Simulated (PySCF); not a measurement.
# doublet [CH3BF3Ge]2+ at 3 levels

Aim: a comparison of 3 runs (UHF/3-21G, U-wB97M-V/def2-SVP, UCAM-B3LYP/def2-SVP) of doublet [CH3BF3Ge]2+. 

The calculation is run with PySCF 2.14.0.

### Step 1. The system as given

[CH3BF3Ge]2+: 9 atoms, total charge +2, spin state doublet. SMILES of the parent species: `[CH3][Ge+]([F])[B](F)F`. The shape comes from GFN2-xTB, which is rough for such elements, and wasn't checked as a minimum. That shape belongs to the parent species and isn't relaxed for this state.

Bond lengths: C1–Ge2 2.003 Å, Ge2–F3 1.729 Å, Ge2–B4 2.228 Å, B4–F5 1.274 Å, B4–F6 1.276 Å, C1–H7 1.092 Å, C1–H8 1.097 Å, C1–H9 1.097 Å. Some angles: C1–Ge2–F3 103.8°, C1–Ge2–B4 154.9°, F3–Ge2–B4 101.3°, Ge2–B4–F5 115.3°, Ge2–B4–F6 119.5°, F5–B4–F6 125.2°, Ge2–C1–H7 111.8°, Ge2–C1–H8 107.1°, Ge2–C1–H9 107.2°, H7–C1–H8 110.9°.

### Step 2. A single-point energy at UHF/3-21G (run 1)

Input file job.py:

```python
from pyscf import gto, scf

mol = gto.M(
    atom='''
C     -3.453607    -0.439607    -0.037303
Ge     0.241866     0.382405    -0.001115
F      0.312202     3.649477    -0.038059
B      4.352285    -0.530484     0.055142
F      5.827991     1.369485     0.164538
F      5.058022    -2.835704    -0.024037
H     -3.785669    -2.473538    -0.141729
H     -4.278208     0.530333    -1.672672
H     -4.274882     0.347615     1.695217
''',
    max_memory=1860,
    verbose=3,
    charge=2,
    unit='bohr',
    basis='3-21g',
    spin=1,
)

myscf = scf.UHF(mol)
myscf.conv_tol = 1e-10
myscf.kernel()
if not myscf.converged:
    myscf = myscf.newton().run(myscf.mo_coeff, myscf.mo_occ)

etot = myscf.e_tot
print(f'total energy: {etot:.8f} hartree')
```

Command:

```console
$ OMP_NUM_THREADS=1 python job.py
```

What it wrote:

```text
converged SCF energy = -2425.26134098929  <S^2> = 0.80169169  2S+1 = 2.0510404
total energy: -2425.26134099 hartree
```

Wall time 1.1 s (1 thread of Intel Xeon 6975P-C (Granite Rapids), shared host); peak memory 0.13 GiB.

### Step 3. The energy at U-wB97M-V/def2-SVP (run 2)

Input file run.py:

```python
from pyscf import gto, dft

system = gto.M(
    atom=[
    ('C', (-1.827570, -0.232630, -0.019740)),
    ('Ge', (0.127990, 0.202360, -0.000590)),
    ('F', (0.165210, 1.931220, -0.020140)),
    ('B', (2.303130, -0.280720, 0.029180)),
    ('F', (3.084040, 0.724700, 0.087070)),
    ('F', (2.676590, -1.500590, -0.012720)),
    ('H', (-2.003290, -1.308940, -0.075000)),
    ('H', (-2.263930, 0.280640, -0.885140)),
    ('H', (-2.262170, 0.183950, 0.897070)),
],
    basis='def2-svp',
    verbose=3,
    spin=1,
    charge=2,
    max_memory=1860,
)

mf = dft.UKS(system, xc='wb97m-v')
mf.conv_tol = 1e-10
mf.nlcgrids.level = 1
mf.grids.level = 5
mf.kernel()
if not mf.converged:
    mf = mf.newton().run(mf.mo_coeff, mf.mo_occ)

e_tot = mf.e_tot
print('E(%s) = %.9f' % ('WB97M-V', e_tot))
```

Command:

```console
$ OMP_NUM_THREADS=1 python run.py
```

What it wrote:

```text
WARN: HOMO -0.320981210369491 >= LUMO -0.32098121036949

converged SCF energy = -2439.74050593258  <S^2> = 0.76144895  2S+1 = 2.0114164
E(WB97M-V) = -2439.740505933
```

Run time: 4.3 min. Hardware: 1 thread of Intel Xeon 6975P-C (Granite Rapids), shared host; peak memory 0.71 GiB.

### Step 4. The energy at UCAM-B3LYP/def2-SVP (run 3)

Input file input.py:

```python
from pyscf import gto, dft

mol = gto.Mole()
mol.atom = '''
C     -1.827570    -0.232630    -0.019740
Ge     0.127990     0.202360    -0.000590
F      0.165210     1.931220    -0.020140
B      2.303130    -0.280720     0.029180
F      3.084040     0.724700     0.087070
F      2.676590    -1.500590    -0.012720
H     -2.003290    -1.308940    -0.075000
H     -2.263930     0.280640    -0.885140
H     -2.262170     0.183950     0.897070
'''
mol.verbose = 3
mol.charge = 2
mol.basis = 'def2-svp'
mol.max_memory = 1860
mol.spin = 1
mol.build()

myscf = dft.UKS(mol, xc='cam-b3lyp')
myscf.grids.level = 5
myscf.conv_tol = 1e-10
myscf.kernel()
if not myscf.converged:
    myscf = myscf.newton().run(myscf.mo_coeff, myscf.mo_occ)

energy = myscf.e_tot
print(f'total energy: {energy:.8f} hartree')
```

Command:

```console
$ OMP_NUM_THREADS=1 python input.py
```

What it wrote:

```text
WARN: HOMO -0.329502036840462 >= LUMO -0.329502036840464

converged SCF energy = -2439.96994381126  <S^2> = 0.76483282  2S+1 = 2.0147782
total energy: -2439.96994381 hartree
```

Wall time 97 s (1 thread of Intel Xeon 6975P-C (Granite Rapids), shared host); peak memory 0.69 GiB.

### Step 5. All runs side by side

| run | level | integration grid | nlc grid | energy (Eh) | HOMO energy (eV) | LUMO energy (eV) | ⟨S²⟩ | wall time |
| --- | --- | --- | --- | --- | --- | --- | --- | --- |
| 1 | UHF/3-21G | – | – | -2425.261341 | -25.57 | -16.05 | 0.802 | 1.1 s |
| 2 | U-wB97M-V/def2-SVP | 5 | 1 | -2439.740506 | -23.97 | -17.39 | 0.761 | 4.3 min |
| 3 | UCAM-B3LYP/def2-SVP | 5 | – | -2439.969944 | -23.35 | -18.21 | 0.765 | 97 s |

### Step 6. Summary of results

| quantity | value |
| --- | --- |
| run 3: total energy | -2439.96994 Eh |
| run 3: HOMO energy (highest over α and β) | -23.35 eV |
| run 3: LUMO energy (lowest over α and β) | -18.21 eV |
| run 3: ⟨S²⟩ | 0.765 |

**Reading.** Totals of different functionals can't be ranked against each other. All runs together took 5.9 min, the longest 4.3 min.
